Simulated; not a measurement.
# Co3Si8Ni: what a guessed cell relaxes into, part 3 of 4

Aim: relax a trial structure of Co3Si8Ni and see where it ends.

DFT PBE, scalar-relativistic, plane waves, PAW. The steps go on from the part before.

### Step 4. Final relaxation

The end of the coarse run is made exact in the group found at a tolerance of 0.06 Å and reduced to its primitive cell. The moments had died out, so spin is switched off.

input.yaml

```yaml
crystal:
  lattice:
    - [3.8102428819, 0.0, 0.0]
    - [0.0, 3.8102428819, 0.0]
    - [0.0, 0.0, 10.6655333595]
  atoms:
    - { symbol: Co, position: [0.0, 0.0, 0.7517197605] }
    - { symbol: Co, position: [0.0, 0.0, 0.2482802395] }
    - { symbol: Co, position: [0.5, 0.5, 0.5] }
    - { symbol: Si, position: [0.0, 0.5, 0.8725306473] }
    - { symbol: Si, position: [0.5, 0.0, 0.1274693527] }
    - { symbol: Si, position: [0.0, 0.5, 0.3758932075] }
    - { symbol: Si, position: [0.5, 0.0, 0.6241067925] }
    - { symbol: Si, position: [0.0, 0.5, 0.1274693527] }
    - { symbol: Si, position: [0.5, 0.0, 0.3758932075] }
    - { symbol: Si, position: [0.0, 0.5, 0.6241067925] }
    - { symbol: Si, position: [0.5, 0.0, 0.8725306473] }
    - { symbol: Ni, position: [0.5, 0.5, 0.0] }
basis:
  ecutwfc: 420
kpoints:
  mp_grid: { grid: [10, 10, 4] }
hamiltonian:
  xc: pbe
scf:
  occupations: { method: gaussian, width: 0.1 }
output:
  forces: true
  stress: true
  eigenvalues: true
  write_density: true
  write_potential: true
  elf: true
  volumetric_format: npy
relax:
  adjacent_minimum: "off"
  f_tol: 0.01
  max_steps: 80
  cell: { stress_tol: 0.05 }
```

Run with:

```
dft run input.yaml --threads 1 --pin off --max-ram 2560MiB --backend cpu --events-out ev --progress --plain --runs-dir out
```

Output:

```text
Warning: RAYON_NUM_THREADS=1 ignored (pool sized by the plan → 1); use --threads N
Engine: dft, x86_64-unknown-linux-gnu
Pseudopotentials: kind: paw
Pseudopotential: Co, paw, valence charge 17, recommended cutoff 420 eV (normal), Co.paw
Pseudopotential: Si, paw, valence charge 4, recommended cutoff 420 eV (normal), Si.paw
Pseudopotential: Ni, paw, valence charge 18, recommended cutoff 420 eV (normal), Ni.paw
Functional definition: PBE
  parameter kappa = 0.804
  parameter beta = 0.06672455060314922
  exchange = pbe_x(kappa = kappa, mu = beta*pi^2/3)
  correlation = pbe_c(beta = beta)
Crystal: 12 atoms, lattice volume = 154.842 Å³
Basis set: ecut = 420 eV, 3027 PW (Γ), exchange–correlation on 54×54×144 points (8 copies of the dense FFT grid, shifted against one another)
Bands: 63, of which v1, the nominal top of the filled ones, is band 51 counted from 1 (50 counted from 0)
Symmetry: 16 space group operations
Space group: P4/mmm (ITA 123), of the structure as read, at distance tolerance 5.4e-5 Å
k-points: 63 of 400
Non-local potential: Co, projectors of the file, l = 0: 3, l = 1: 2, l = 2: 3, l = 3: 1
Non-local potential: Si, projectors of the file, l = 0: 2, l = 1: 2, l = 2: 2
Non-local potential: Ni, projectors of the file, l = 0: 3, l = 1: 2, l = 2: 3, l = 3: 1
PAW form: soft (Blöchl's): semilocal exchange-correlation on the pseudo side does not see the compensation charge
PAW one-centre angular grid: Co, 590 points (default); XC on 64 Gauss nodes
PAW one-centre angular grid: Si, 110 points (default); XC on 64 Gauss nodes
PAW one-centre angular grid: Ni, 590 points (default); XC on 64 Gauss nodes
Initial density: superposition of atomic densities (neutral atoms: chi_scale 0, normalization atom), corrected by the library's trained network
Initial wavefunctions: pseudopotential atomic-orbital guess
Functional: x = pbe(κ = 0.804, μ = 0.2195149727645171), c = pbe(β = 0.06672455060314922)
SCF iter   1: F=—  HF=-26310.197122 eV  |F-HF|=—  |Δ(HF+E_count)|=         —  Δρ=7.26e-3  dr2=1.11e-1  ethr=1.77e-3  ⟨swp⟩=7.8  Hψ=16911  notcnv=0  defer=27
preconditioner: auto → Kerker (q_TF=auto, 2.541 Å⁻¹)  [metal: Δε(μ)=0.021 eV  Ē_g=7.242 eV  σ=0.100 eV  W_gap=0.12  n_scr=48 (ndim 8)  ℏωp=24.8 eV  f_vac=0.002  D(μ)=3.46/eV (n_scr^D=18)]
SCF iter   2: F=—  HF=-26310.191538 eV  |F-HF|=—  |Δ(HF+E_count)|=   5.58e-3  Δρ=4.19e-3  dr2=5.30e-2  ethr=1.09e-4  ⟨swp⟩=1.0  Hψ=4604  notcnv=0  defer=45
SCF iter   3: F=—  HF=-26310.188223 eV  |F-HF|=—  |Δ(HF+E_count)|=   3.32e-3  Δρ=2.80e-3  dr2=8.78e-3  ethr=5.24e-5  ⟨swp⟩=2.1  Hψ=4869  notcnv=0  defer=45
SCF iter   4: F=—  HF=-26310.187804 eV  |F-HF|=—  |Δ(HF+E_count)|=   4.19e-4  Δρ=4.78e-4  dr2=1.44e-3  ethr=8.69e-6  ⟨swp⟩=2.0  Hψ=4738  notcnv=0  defer=45
SCF iter   5: F=—  HF=-26310.187761 eV  |F-HF|=—  |Δ(HF+E_count)|=   4.35e-5  Δρ=2.66e-4  dr2=4.11e-4  ethr=1.42e-6  ⟨swp⟩=2.3  Hψ=4965  notcnv=0  defer=45
SCF iter   6: F=—  HF=-26310.187761 eV  |F-HF|=—  |Δ(HF+E_count)|=   8.50e-8  Δρ=1.91e-4  dr2=8.32e-5  ethr=4.07e-7  ⟨swp⟩=2.1  Hψ=4525  notcnv=0  defer=45
SCF iter   7: F=—  HF=-26310.187671 eV  |F-HF|=—  |Δ(HF+E_count)|=   8.98e-5  Δρ=9.35e-5  dr2=1.34e-5  ethr=8.24e-8  ⟨swp⟩=2.0  Hψ=4570  notcnv=0  defer=45
SCF iter   8: F=—  HF=-26310.187671 eV  |F-HF|=—  |Δ(HF+E_count)|=   5.27e-7  Δρ=1.80e-5  dr2=5.68e-7  ethr=1.33e-8  ⟨swp⟩=2.1  Hψ=4781  notcnv=0  defer=45
SCF iter   9: F=-26310.187671 eV  HF=-26310.187671 eV  |F-HF|=9.26e-9  |Δ(HF+E_count)|=   1.45e-7  Δρ=4.82e-6  dr2=7.16e-8  ethr=9.90e-11  ⟨swp⟩=15.5  Hψ=29779  notcnv=0
SCF 1 converged in 9 iterations: F = -26310.187671 eV  dr2 = 7.16e-8
relax step   1: F+E_penalty+E_count = -26310.18767066 eV  Δ(F+E_penalty+E_count) = +0.000e0 eV  max|allowed force component| = 5.875e-2 eV/Å  Δτ_max = 0.0000 Å  P = +0.116 GPa  Ω = 154.842 Å³  (9 SCF iters, dr2 threshold 1.00e-7 eV, accepted)
Crystal: 12 atoms, lattice volume = 154.906 Å³
Basis set: ecut = 420 eV, 3019 PW (Γ), exchange–correlation on 54×54×144 points (8 copies of the dense FFT grid, shifted against one another)
Initial density: handed on by an earlier stage of this run
Initial wavefunctions: those handed on with the density
iter 1 solved again at ethr=3.80e-7 eV; its pass at ethr=3.10e-3 eV (dr2=3.84e-4 eV) is discarded
SCF iter   1: F=—  HF=-26310.191037 eV  |F-HF|=—  |Δ(HF+E_count)|=         —  Δρ=5.44e-4  dr2=3.99e-4  ethr=3.80e-7  ⟨swp⟩=2.7  Hψ=17490  notcnv=0
preconditioner: auto → Kerker (q_TF=auto, 2.541 Å⁻¹)  [metal: Δε(μ)=0.021 eV  Ē_g=7.252 eV  σ=0.100 eV  W_gap=0.12  n_scr=48 (ndim 8)  ℏωp=24.8 eV  f_vac=0.000  D(μ)=3.40/eV (n_scr^D=18)]
SCF iter   2: F=—  HF=-26310.190936 eV  |F-HF|=—  |Δ(HF+E_count)|=   1.00e-4  Δρ=2.75e-4  dr2=1.41e-4  ethr=3.80e-7  ⟨swp⟩=1.0  Hψ=3969  notcnv=0
SCF iter   3: F=—  HF=-26310.190925 eV  |F-HF|=—  |Δ(HF+E_count)|=   1.10e-5  Δρ=8.19e-5  dr2=1.49e-5  ethr=1.39e-7  ⟨swp⟩=1.2  Hψ=4224  notcnv=0
SCF iter   4: F=—  HF=-26310.190924 eV  |F-HF|=—  |Δ(HF+E_count)|=   1.34e-6  Δρ=3.45e-5  dr2=2.53e-6  ethr=1.47e-8  ⟨swp⟩=2.0  Hψ=5124  notcnv=0
iter 5 did not close the SCF: its close was put off for the readings that it lacked (scf_convergence_deferred on its scf_iter line)
SCF iter   5: F=-26310.190923 eV  HF=-26310.190924 eV  |F-HF|=3.14e-7  |Δ(HF+E_count)|=   1.55e-7  Δρ=1.31e-5  dr2=3.37e-7  ethr=2.51e-9  ⟨swp⟩=2.3  Hψ=5772  notcnv=0
SCF iter   6: F=-26310.190924 eV  HF=-26310.190924 eV  |F-HF|=1.23e-7  |Δ(HF+E_count)|=   1.97e-8  Δρ=8.22e-6  dr2=1.25e-7  ethr=3.34e-10  ⟨swp⟩=8.1  Hψ=27910  notcnv=0
SCF 2 converged in 6 iterations: F = -26310.190924 eV  dr2 = 1.25e-7
relax step   2: F+E_penalty+E_count = -26310.19092364 eV  Δ(F+E_penalty+E_count) = -3.253e-3 eV  max|allowed force component| = 2.770e-2 eV/Å  Δτ_max = 0.0031 Å  P = +0.040 GPa  Ω = 154.906 Å³  energy of the carried Pulay correction = -2.582e-5 eV  (6 SCF iters, dr2 threshold 1.20e-6 eV, accepted)
Crystal: 12 atoms, lattice volume = 154.927 Å³
iter 1 solved again at ethr=5.89e-7 eV; its pass at ethr=3.10e-3 eV (dr2=5.95e-4 eV) is discarded
SCF iter   1: F=—  HF=-26310.193086 eV  |F-HF|=—  |Δ(HF+E_count)|=         —  Δρ=7.62e-4  dr2=5.98e-4  ethr=5.89e-7  ⟨swp⟩=2.3  Hψ=20803  notcnv=0
preconditioner: auto → Kerker (q_TF=auto, 2.541 Å⁻¹)  [metal: Δε(μ)=0.013 eV  Ē_g=7.253 eV  σ=0.100 eV  W_gap=0.07  n_scr=48 (ndim 8)  ℏωp=24.8 eV  f_vac=0.000  D(μ)=3.35/eV (n_scr^D=18)]
SCF iter   2: F=—  HF=-26310.192986 eV  |F-HF|=—  |Δ(HF+E_count)|=   1.00e-4  Δρ=4.08e-4  dr2=2.19e-4  ethr=5.89e-7  ⟨swp⟩=1.0  Hψ=3969  notcnv=0
SCF iter   3: F=—  HF=-26310.192977 eV  |F-HF|=—  |Δ(HF+E_count)|=   8.58e-6  Δρ=7.47e-5  dr2=1.42e-5  ethr=2.17e-7  ⟨swp⟩=1.6  Hψ=5139  notcnv=0
SCF iter   4: F=—  HF=-26310.192977 eV  |F-HF|=—  |Δ(HF+E_count)|=   2.58e-8  Δρ=3.51e-5  dr2=2.03e-6  ethr=1.40e-8  ⟨swp⟩=2.3  Hψ=5578  notcnv=0
iter 5 did not close the SCF: its close was put off for the readings that it lacked (scf_convergence_deferred on its scf_iter line)
SCF iter   5: F=-26310.192977 eV  HF=-26310.192977 eV  |F-HF|=1.74e-7  |Δ(HF+E_count)|=   5.35e-8  Δρ=7.01e-6  dr2=2.14e-7  ethr=2.01e-9  ⟨swp⟩=1.2  Hψ=4172  notcnv=0
SCF iter   6: F=-26310.192977 eV  HF=-26310.192977 eV  |F-HF|=6.95e-8  |Δ(HF+E_count)|=   6.32e-9  Δρ=5.22e-6  dr2=7.49e-8  ethr=2.12e-10  ⟨swp⟩=8.1  Hψ=27246  notcnv=0
SCF 3 converged in 6 iterations: F = -26310.192977 eV  dr2 = 7.49e-8
relax step   3: F+E_penalty+E_count = -26310.19297702 eV  Δ(F+E_penalty+E_count) = -2.053e-3 eV  max|allowed force component| = 4.266e-3 eV/Å  Δτ_max = 0.0030 Å  P = +0.012 GPa  Ω = 154.927 Å³  energy of the carried Pulay correction = -3.415e-5 eV  (6 SCF iters, dr2 threshold 6.38e-7 eV, accepted)
Initial wavefunctions: pseudopotential atomic-orbital guess (no wavefunctions were taken with the density)
iter 1 solved again at ethr=4.53e-6 eV; its pass at ethr=3.10e-3 eV (dr2=4.57e-3 eV) is discarded
SCF iter   1: F=—  HF=-26310.193038 eV  |F-HF|=—  |Δ(HF+E_count)|=         —  Δρ=1.06e-4  dr2=5.75e-7  ethr=4.53e-6  ⟨swp⟩=3.0  Hψ=25611  notcnv=0  defer=1
eigensolver tolerance schedule: the retry pair's looser diagonalisation over-reported the residual by 7946.82 of it (diagonalisation noise at an unbounded share of the residual, at the tolerance the schedule requests for it); recorded, not acted on — ethr = c·dr2/N_el stays at c = 1.0e-1
preconditioner: auto → Kerker (q_TF=auto, 2.541 Å⁻¹)  [metal: Δε(μ)=0.010 eV  Ē_g=7.253 eV  σ=0.100 eV  W_gap=0.06  n_scr=48 (ndim 8)  ℏωp=24.8 eV  f_vac=0.000  D(μ)=3.35/eV (n_scr^D=18)]
SCF iter   2: F=—  HF=-26310.193029 eV  |F-HF|=—  |Δ(HF+E_count)|=   8.22e-6  Δρ=5.37e-5  dr2=1.54e-7  ethr=5.70e-10  ⟨swp⟩=2.9  Hψ=8866  notcnv=0  defer=1
SCF iter   3: F=—  HF=-26310.193053 eV  |F-HF|=—  |Δ(HF+E_count)|=   2.33e-5  Δρ=5.09e-6  dr2=2.85e-8  ethr=1.52e-10  ⟨swp⟩=1.1  Hψ=3975  notcnv=0  defer=1
SCF iter   4: F=—  HF=-26310.193053 eV  |F-HF|=—  |Δ(HF+E_count)|=   7.60e-8  Δρ=9.37e-7  dr2=6.05e-9  ethr=2.82e-11  ⟨swp⟩=2.0  Hψ=4213  notcnv=0  defer=1
SCF iter   5: F=—  HF=-26310.193053 eV  |F-HF|=—  |Δ(HF+E_count)|=   1.23e-9  Δρ=4.95e-7  dr2=2.28e-9  ethr=5.99e-12  ⟨swp⟩=1.0  Hψ=3966  notcnv=0  defer=1
SCF iter   6: F=-26310.193053 eV  HF=-26310.193053 eV  |F-HF|=7.28e-11  |Δ(HF+E_count)|=  2.55e-11  Δρ=3.70e-7  dr2=1.18e-10  ethr=1.00e-12  ⟨swp⟩=7.3  Hψ=22043  notcnv=0
SCF 4 converged in 6 iterations: F = -26310.193053 eV  dr2 = 1.18e-10
relax step   4: F+E_penalty+E_count = -26310.19305278 eV  Δ(F+E_penalty+E_count) = -7.576e-5 eV  max|allowed force component| = 4.248e-3 eV/Å  Δτ_max = 0.0000 Å  P = +0.014 GPa  Ω = 154.927 Å³  stress off target by 2.46e-2 GPa  SCF on the basis re-selected at this cell (its energy is not comparable with the rows above)  (6 SCF iters)
basis re-selected at this cell: Δ(F+E_penalty+E_count) = -7.576e-5 eV, ΔP = +0.002 GPa vs the last step (what re-selecting the basis moved, of the pressure what is left beyond the Pulay correction that the steps carried, after the strain that the cell walked since its last selection, with what the two solves' SCF thresholds leave and, on support functions, any second-order correction that the steps lacked; it is no measure of the basis error at this ecutwfc). This SCF's stress stands 2.46e-2 GPa from its target on what of the cell is left free (relax.cell.stress_tol is 5.00e-2 GPa) and its largest allowed force component is 4.25e-3 eV/Å (relax.f_tol is 1.00e-2 eV/Å): within both
SCF converged after 6 iterations
Free energy (F): -26310.193053 eV
Harris-Foulkes:  -26310.193053 eV  (|F-HF|=7.28e-11)
Internal energy: -26310.176294 eV  (E = F + TS)
E sigma→0 (E₀):  -26310.184673 eV
Entropy (-TS):   -0.016759 eV (-1.397 meV/atom)
Fermi energy:    12.895932 eV
--- Per-component energies (eV) ---
  E_band       = -1199.609524
  E_kinetic    = 2012.457691
  E_local      = -17203.034932  (includes V_loc(G=0)·N_el)
  E_nonlocal   = 2181.417768
  E_hartree    = 7471.851457
  E_xc         = -1021.448749
  E_vxc        = -1124.161826  (∫ρ·V_xc dr)
  E_paw        = -10274.873864  (= ΣΔE_a)
  E_vpaw       = -2009.992593  (= ΣTr[D̂ρ^β])
  E_aug_tail   = 0.001145  (compensation charges beyond the density's cutoff)
  E_ewald      = -9476.546810
  E_smearing   = -0.016759  (= −TS)
  E_closure    = 0.000000  (closes the sum)
  Σ components = -26310.193053   (vs F -26310.193053, Δ=0.00e0)
--- Forces (eV/Å), atoms counted from 1 ---
  atom   1  Co     0.00000000     0.00000000    -0.00092364
  atom   2  Co     0.00000000     0.00000000     0.00092364
  atom   3  Co    -0.00000000    -0.00000000     0.00000000
  atom   4  Si     0.00000000     0.00000000    -0.00424790
  atom   5  Si     0.00000000     0.00000000     0.00424790
  atom   6  Si     0.00000000     0.00000000    -0.00247010
  atom   7  Si     0.00000000     0.00000000     0.00247010
  atom   8  Si     0.00000000     0.00000000     0.00424790
  atom   9  Si     0.00000000     0.00000000    -0.00247010
  atom  10  Si     0.00000000     0.00000000     0.00247010
  atom  11  Si     0.00000000     0.00000000    -0.00424790
  atom  12  Ni     0.00000000     0.00000000     0.00000000
  max |Σ_I F_I| component: 1.11e-16 eV/Å
--- Stress (GPa, compression-positive) ---
        0.008146       0.000000       0.000000
        0.000000       0.008146       0.000000
        0.000000       0.000000       0.024565
  P = ⅓ Tr σ = 0.0136 GPa (0.136 kbar)
--- Band table (eV; the first three rows and the last of 63) ---
  k-point 0: bands = ["-91.2485", "-81.9849", "-81.9849", "-81.8798", "-51.6591", "-51.6385", "-51.6385", "-45.2980", "-45.2980", "-45.2977", "-45.2977", "-45.2977", "-45.2977", "-45.2006", "-45.1913", "-45.1913", "-0.3588", "0.8592", "0.9074", "3.6829", "5.5423", "6.3037", "7.2137", "7.2221", "8.3440", "8.3440", "8.5911", "8.7591", "8.7591", "8.8357", "8.8357", "9.1126", "9.1126", "9.1529", "9.3888", "10.0849", "10.4494", "10.5393", "10.5393", "10.8566", "11.0225", "11.1440", "11.4136", "12.1668", "12.1668", "12.3108", "12.4140", "12.4322", "12.4322", "13.3965", "13.4296", "14.1319", "14.3073", "15.3866", "15.9035", "15.9418", "15.9632", "15.9632", "16.0454", "16.0948", "16.0948", "16.1440", "18.3320"]
  k-point 1: bands = ["-91.2485", "-81.9849", "-81.9849", "-81.8798", "-51.6591", "-51.6385", "-51.6385", "-45.2980", "-45.2980", "-45.2977", "-45.2977", "-45.2977", "-45.2977", "-45.2006", "-45.1913", "-45.1913", "-0.2819", "0.3495", "1.5557", "3.1847", "6.1364", "6.3621", "6.8417", "7.6538", "8.3437", "8.3437", "8.3553", "8.4558", "8.7530", "8.7530", "8.8686", "8.8686", "9.0694", "9.0694", "9.7804", "10.0852", "10.5186", "10.6517", "10.6517", "10.8788", "11.0104", "11.1611", "11.4083", "11.5856", "11.6686", "11.6686", "13.0632", "13.0632", "13.2917", "13.5173", "13.6206", "14.0794", "14.3156", "14.9325", "14.9325", "15.3823", "15.7243", "15.8485", "16.2183", "16.2551", "17.2405", "17.2405", "17.6132"]
  k-point 2: bands = ["-91.2485", "-81.9849", "-81.9849", "-81.8798", "-51.6591", "-51.6385", "-51.6385", "-45.2980", "-45.2980", "-45.2977", "-45.2977", "-45.2977", "-45.2977", "-45.2006", "-45.1913", "-45.1913", "-0.0958", "0.0104", "2.2784", "2.4175", "6.4933", "6.6015", "7.2020", "7.2607", "8.0323", "8.1693", "8.3434", "8.3434", "8.7489", "8.7489", "8.9198", "8.9198", "9.0070", "9.0070", "9.9141", "10.0855", "10.5801", "10.8247", "10.8247", "10.9804", "11.0003", "11.1766", "11.2329", "11.3404", "11.3404", "11.4026", "13.2567", "13.7772", "13.8058", "13.8058", "13.9928", "14.0728", "14.0728", "14.3221", "14.7413", "14.8904", "15.3779", "15.7625", "16.7357", "16.7456", "16.7497", "16.7772", "18.4565"]
  k-point 62: bands = ["-91.2485", "-81.9848", "-81.9848", "-81.8798", "-51.6589", "-51.6390", "-51.6390", "-45.2988", "-45.2988", "-45.2988", "-45.2988", "-45.2977", "-45.2977", "-45.2003", "-45.1925", "-45.1925", "3.9083", "3.9083", "3.9877", "3.9877", "5.5572", "5.5572", "5.6279", "5.7177", "5.7177", "5.8724", "5.9214", "5.9319", "7.8787", "8.0357", "8.0820", "8.1036", "9.4680", "9.4680", "9.7422", "9.7422", "9.8450", "10.2402", "10.3325", "10.3325", "10.7662", "10.8071", "10.8071", "10.8109", "10.8111", "10.9210", "11.2847", "11.3103", "11.3455", "11.6610", "11.7269", "11.8236", "14.3097", "14.3097", "14.8210", "14.8210", "16.1532", "16.3297", "16.4715", "16.5199", "18.6679", "18.6679", "18.9844"]
--- Relaxed structure (3 steps of the walk, 3 accepted, 1 SCFs on fresh bases) ---
  F+E_penalty+E_count = -26310.19305278 eV   max|allowed force component| = 4.248e-3 eV/Å   (the final SCF, on the basis selected at the relaxed cell)
  cell:  # Å, volume = 154.9266 Å³
    - [3.7950918728682206, -1.708207113130889e-34, 0.0]
    - [-1.708207113130889e-34, 3.7950918728682206, 0.0]
    - [0.0, 0.0, 10.756754683939278]
  atoms:
    - { symbol: Co, position: [-1.64538151469738e-36, 6.087911604380307e-37, 0.7512992902059895] }
    - { symbol: Co, position: [-1.2504899511700089e-36, 6.087911604380307e-37, 0.2487007097940103] }
    - { symbol: Co, position: [0.5, 0.5, 0.49999999999999994] }
    - { symbol: Si, position: [-2.8300562052794903e-36, 0.5, 0.8719499798546512] }
    - { symbol: Si, position: [0.5, -7.733293119077654e-37, 0.12805002014534841] }
    - { symbol: Si, position: [-2.8300562052794903e-36, 0.5, 0.3757929988504814] }
    - { symbol: Si, position: [0.5, -1.8099196661670782e-37, 0.6242070011495184] }
    - { symbol: Si, position: [3.2907630293947823e-37, 0.5, 0.12805002014534841] }
    - { symbol: Si, position: [0.5, 1.0036827239654047e-36, 0.3757929988504814] }
    - { symbol: Si, position: [-2.8300562052794903e-36, 0.5, 0.6242070011495184] }
    - { symbol: Si, position: [0.5, -3.7843774838039636e-37, 0.8719499798546512] }
    - { symbol: Ni, position: [0.5, 0.5, 6.776983615918804e-21] }
```

Wall time 7 min (1 thread of Intel Xeon at 2.50GHz (Skylake/Cascade Lake), shared host); peak memory 0.76 GiB.

Step by step:

```
step  energy from step 1 (eV/cell)  largest force component (eV/Å)  pressure (GPa)  volume (Å³)
   1                        0.0000                          0.0588            0.12       154.84
   2                       -0.0033                          0.0277            0.04       154.91
   3                       -0.0053                          0.0043            0.01       154.93
   4                       -0.0054                          0.0042            0.01       154.93
```

Step 1 is the start. Step 4 repeats the geometry before it on a plane-wave basis chosen anew for that cell, so its energy need not be comparable with the rows above.

|  | before | after | change |
| --- | --- | --- | --- |
| a (Å) | 3.810 | 3.795 | -0.4 % |
| b (Å) | 3.810 | 3.795 | -0.4 % |
| c (Å) | 10.666 | 10.757 | +0.9 % |
| volume (Å³/atom) | 12.90 | 12.91 | +0.1 % |
| shortest distance (Å) | 2.300 | 2.299 | 0.0 % |
| space group (0.01 Å) | P4/mmm | P4/mmm | same |

Forces and stress were held to the start's 16 operations: a distortion of lower symmetry was not tested.

Density in a lattice plane of the grid's cell (edges 3.80 and 10.76 Å, at 0.500 of the third edge), which holds Co and Si and Ni.

Ten even steps from ' ' (0.03 e/Å³) to '@' (50.22 e/Å³):
```
        ..      
                
                
                
                
                
                
                
        ..      
      ..@@..    
        ..      
                
                
                
                
                
                
                
        ..      
      ..@@..    
```
Columns run along the first of these edges and rows up along the second, over one cell in 8 and 20 even steps from the bottom left corner. Atoms in the plane (fractional): Co at (0.50, 0.50), Si at (1.00, 0.87), Si at (1.00, 0.38), Si at (0.00, 0.13), Si at (1.00, 0.62), Ni at (0.50, 0.00).

ELF in the same plane.

Ten even steps from ' ' (0.01) to '@' (0.97):
```
**##==::--::==##
::==**--::--**==
::::==--::--==::
**++--      --++
**++::      ::++
**++::      ::++
::::++--::--++::
::==##--::--##==
**##--::++::--##
**++::**@@**::++
**##--::++::--##
::==##--::--##==
::::++--::--++::
**++::      ::++
**++::      ::++
**++--      --++
::::==--::--==::
::==**--::--**==
**##==::--::==##
**++::--**--::++
```
Columns run along the first of these edges and rows up along the second, over one cell in 8 and 20 even steps from the bottom left corner. Atoms in the plane (fractional): Co at (0.50, 0.50), Si at (1.00, 0.87), Si at (1.00, 0.38), Si at (0.00, 0.13), Si at (1.00, 0.62), Ni at (0.50, 0.00).

Both are smooth fields of the valence electrons: close to the nuclei they are not physical.

Outside the cores ELF peaks at 0.76 on the Si–Co line, 0.8 Å from Si; 0.75 on the Si–Ni line, 0.8 Å from Si.

(Part 3 of 4 ends here.)
